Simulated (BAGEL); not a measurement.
# HF/3-21G (density fitting with qzvpp-jkfit) run of BCNCl2O (BCl2(NCO))

What is the vertical ionisation energy of BCNCl2O (BCl2(NCO)) at HF/3-21G (density fitting with qzvpp-jkfit)? 

The calculation is run with BAGEL 1.2.2.

3 further runs of the same task are left out: 3 set aside as unsound or not needed.

### Step 1. The molecule

The species is BCNCl2O (6 atoms), meant as a singlet with charge 0. SMILES: `O=C=NB(Cl)Cl`. The coordinates come from a GFN2-xTB relaxation.

Bond lengths: B1–Cl2 1.720 Å, B1–Cl3 1.718 Å, B1–N4 1.395 Å, N4–C5 1.191 Å, C5–O6 1.148 Å. Angles: Cl2–B1–Cl3 121.3°, Cl2–B1–N4 119.4°, Cl3–B1–N4 119.3°, B1–N4–C5 177.5°, N4–C5–O6 179.6°.

### Step 2. A single-point energy at HF/3-21G (density fitting with qzvpp-jkfit)

The input, input.json:

```json
{ "bagel": [

{
  "title": "molecule",
  "basis": "3-21g",
  "df_basis": "qzvpp-jkfit",
  "angstrom": true,
  "geometry": [
    { "atom": "B", "xyz": [    0.498030,    0.872370,   -0.008490 ] },
    { "atom": "Cl", "xyz": [    2.217020,    0.837210,    0.044850 ] },
    { "atom": "Cl", "xyz": [   -0.362720,    2.358740,   -0.031920 ] },
    { "atom": "N", "xyz": [   -0.212100,   -0.327980,   -0.025550 ] },
    { "atom": "C", "xyz": [   -0.788630,   -1.370120,   -0.000450 ] },
    { "atom": "O", "xyz": [   -1.351600,   -2.370230,    0.021560 ] }
  ]
},
{
  "title": "hf"
},
{
  "title": "print",
  "file": "orbitals.molden",
  "orbitals": true
}

]}
```

Launch:

```
$ BAGEL_NUM_THREADS=1 BAGEL input.json > input.out
```

Standard output:

```text
* using 1 threads per process

  ===============================================================
  ===============================================================

  *** Geometry ***

  { "atom" : "B", "xyz" : [      0.941140,      1.648540,     -0.016044 ] },
  { "atom" : "Cl", "xyz" : [      4.189561,      1.582098,      0.084754 ] },
  { "atom" : "Cl", "xyz" : [     -0.685441,      4.457373,     -0.060320 ] },
  { "atom" : "N", "xyz" : [     -0.400811,     -0.619792,     -0.048283 ] },
  { "atom" : "C", "xyz" : [     -1.490295,     -2.589152,     -0.000850 ] },
  { "atom" : "O", "xyz" : [     -2.554154,     -4.479086,      0.040742 ] },

  Number of auxiliary basis functions:      560

  Since a DF basis is specified, we compute 2- and 3-index integrals:
    o Being stored without compression. Storage requirement is 0.017 GB

  Number of basis functions:       62
  Number of electrons      :       60

    * METHOD: MOLECULE                             0.65

  *** RHF ***

  === Nuclear Repulsion ===
   287.4386942448

      * DIIS with orbital gradients will be used.

  === RHF iteration (3-21g) ===
      0      -1105.34451297          0.02129592           0.15
      1      -1105.45163325          0.01390034           0.14
      2      -1105.49774288          0.00240031           0.14
      3      -1105.49932487          0.00096711           0.13
      4      -1105.49964763          0.00017975           0.14
      5      -1105.49966404          0.00006093           0.14
      6      -1105.49966806          0.00003246           0.16
      7      -1105.49966994          0.00001072           0.12
      8      -1105.49967012          0.00000515           0.09
      9      -1105.49967014          0.00000211           0.09
     10      -1105.49967014          0.00000107           0.09
     11      -1105.49967014          0.00000024           0.12
     12      -1105.49967014          0.00000011           0.12
     13      -1105.49967014          0.00000003           0.12
     14      -1105.49967014          0.00000002           0.12
     15      -1105.49967014          0.00000001           0.12
    * SCF iteration converged.

    * Permanent dipole moment:
           (    0.124805,     0.223877,     0.003766) a.u.

    * METHOD: HF                                   2.37

    * METHOD: PRINT                                0.01

  ===============================================================
```

Wall time 3.6 s (1 thread of Intel Xeon at 2.50GHz (Skylake/Cascade Lake), shared host).

### Step 3. The doublet cation, same level

The input, input.json:

```json
{ "bagel": [

{
  "title": "molecule",
  "basis": "3-21g",
  "df_basis": "qzvpp-jkfit",
  "angstrom": true,
  "geometry": [
    { "atom": "B", "xyz": [       0.498030,       0.872370,      -0.008490 ] },
    { "atom": "Cl", "xyz": [       2.217020,       0.837210,       0.044850 ] },
    { "atom": "Cl", "xyz": [      -0.362720,       2.358740,      -0.031920 ] },
    { "atom": "N", "xyz": [      -0.212100,      -0.327980,      -0.025550 ] },
    { "atom": "C", "xyz": [      -0.788630,      -1.370120,      -0.000450 ] },
    { "atom": "O", "xyz": [      -1.351600,      -2.370230,       0.021560 ] }
  ]
},

{
  "title": "uhf",
  "charge": 1,
  "nopen": 1
},

{
  "title": "print",
  "file": "orbitals.molden",
  "orbitals": true
}

]}
```

Launch:

```
$ BAGEL_NUM_THREADS=1 BAGEL input.json > input.out
```

Standard output:

```text
* using 1 threads per process

  ===============================================================
  ===============================================================

  *** Geometry ***

  { "atom" : "B", "xyz" : [      0.941140,      1.648540,     -0.016044 ] },
  { "atom" : "Cl", "xyz" : [      4.189561,      1.582098,      0.084754 ] },
  { "atom" : "Cl", "xyz" : [     -0.685441,      4.457373,     -0.060320 ] },
  { "atom" : "N", "xyz" : [     -0.400811,     -0.619792,     -0.048283 ] },
  { "atom" : "C", "xyz" : [     -1.490295,     -2.589152,     -0.000850 ] },
  { "atom" : "O", "xyz" : [     -2.554154,     -4.479086,      0.040742 ] },

  Number of auxiliary basis functions:      560

  Since a DF basis is specified, we compute 2- and 3-index integrals:
    o Being stored without compression. Storage requirement is 0.017 GB

  Number of basis functions:       62
  Number of electrons      :       60

    * METHOD: MOLECULE                             0.46

  *** Open-shell HF ***

  === Nuclear Repulsion ===
   287.4386942448

      * DIIS with orbital gradients will be used.

  === UHF iteration (3-21g) ===
      0      -1104.90410115          0.04030212           0.30
      1      -1104.99647097          0.03588839           0.30
      2      -1105.01469427          0.03351520           0.31
      3      -1105.08948144          0.00249915           0.30
      4      -1105.09452722          0.00198135           0.31
      5      -1105.09986193          0.00147740           0.24
      6      -1105.10495239          0.00095436           0.29
      7      -1105.10652701          0.00066414           0.25
      8      -1105.10730993          0.00036887           0.24
      9      -1105.10751244          0.00017600           0.26
     10      -1105.10754035          0.00006421           0.25
     11      -1105.10754324          0.00002784           0.26
     12      -1105.10754424          0.00000939           0.25
     13      -1105.10754439          0.00000428           0.27
     14      -1105.10754443          0.00000237           0.26
     15      -1105.10754445          0.00000130           0.26
     16      -1105.10754445          0.00000082           0.27
     17      -1105.10754445          0.00000035           0.29
     18      -1105.10754445          0.00000020           0.26
     19      -1105.10754446          0.00000015           0.19
     20      -1105.10754445          0.00000013           0.28
     21      -1105.10754445          0.00000012           0.27
     22      -1105.10754445          0.00000011           0.28
     23      -1105.10754445          0.00000010           0.25
     24      -1105.10754446          0.00000008           0.24
     25      -1105.10754446          0.00000005           0.24
     26      -1105.10754446          0.00000003           0.24
     27      -1105.10754446          0.00000002           0.25
     28      -1105.10754446          0.00000001           0.30
    * SCF iteration converged.

    * S^2 (UHF) is 0.9066

    * Permanent dipole moment:
           (    1.296067,     2.227283,     0.008023) a.u.

    * METHOD: UHF                                  8.06

    * METHOD: PRINT                                0.01

  ===============================================================
```

Wall time 9 s (1 thread of Intel Xeon at 2.50GHz (Skylake/Cascade Lake), shared host).

### Step 4. Results

Level: HF/3-21G (density fitting with qzvpp-jkfit).

| quantity | value |
| --- | --- |
| singlet BCNCl2O: total energy | -1105.49967 Eh |
| singlet BCNCl2O: dipole moment | 0.65 D |
| singlet BCNCl2O: HOMO energy | -12.38 eV |
| singlet BCNCl2O: LUMO energy | 1.82 eV |
| singlet BCNCl2O: HOMO–LUMO gap | 14.20 eV |
| doublet cation: total energy | -1105.10754 Eh |
| doublet cation: ⟨S²⟩ | 0.907 |
| vertical ionisation energy (to the doublet cation) | 10.670 eV |

What this shows: The vertical ionisation energy comes to 10.67 eV (1030 kJ/mol). The negative HOMO energy of the first species, 12.38 eV, lies 1.71 eV above that difference. ⟨S²⟩ (doublet cation) is 0.91 where a pure doublet has 0.75: the reference is spin-contaminated.
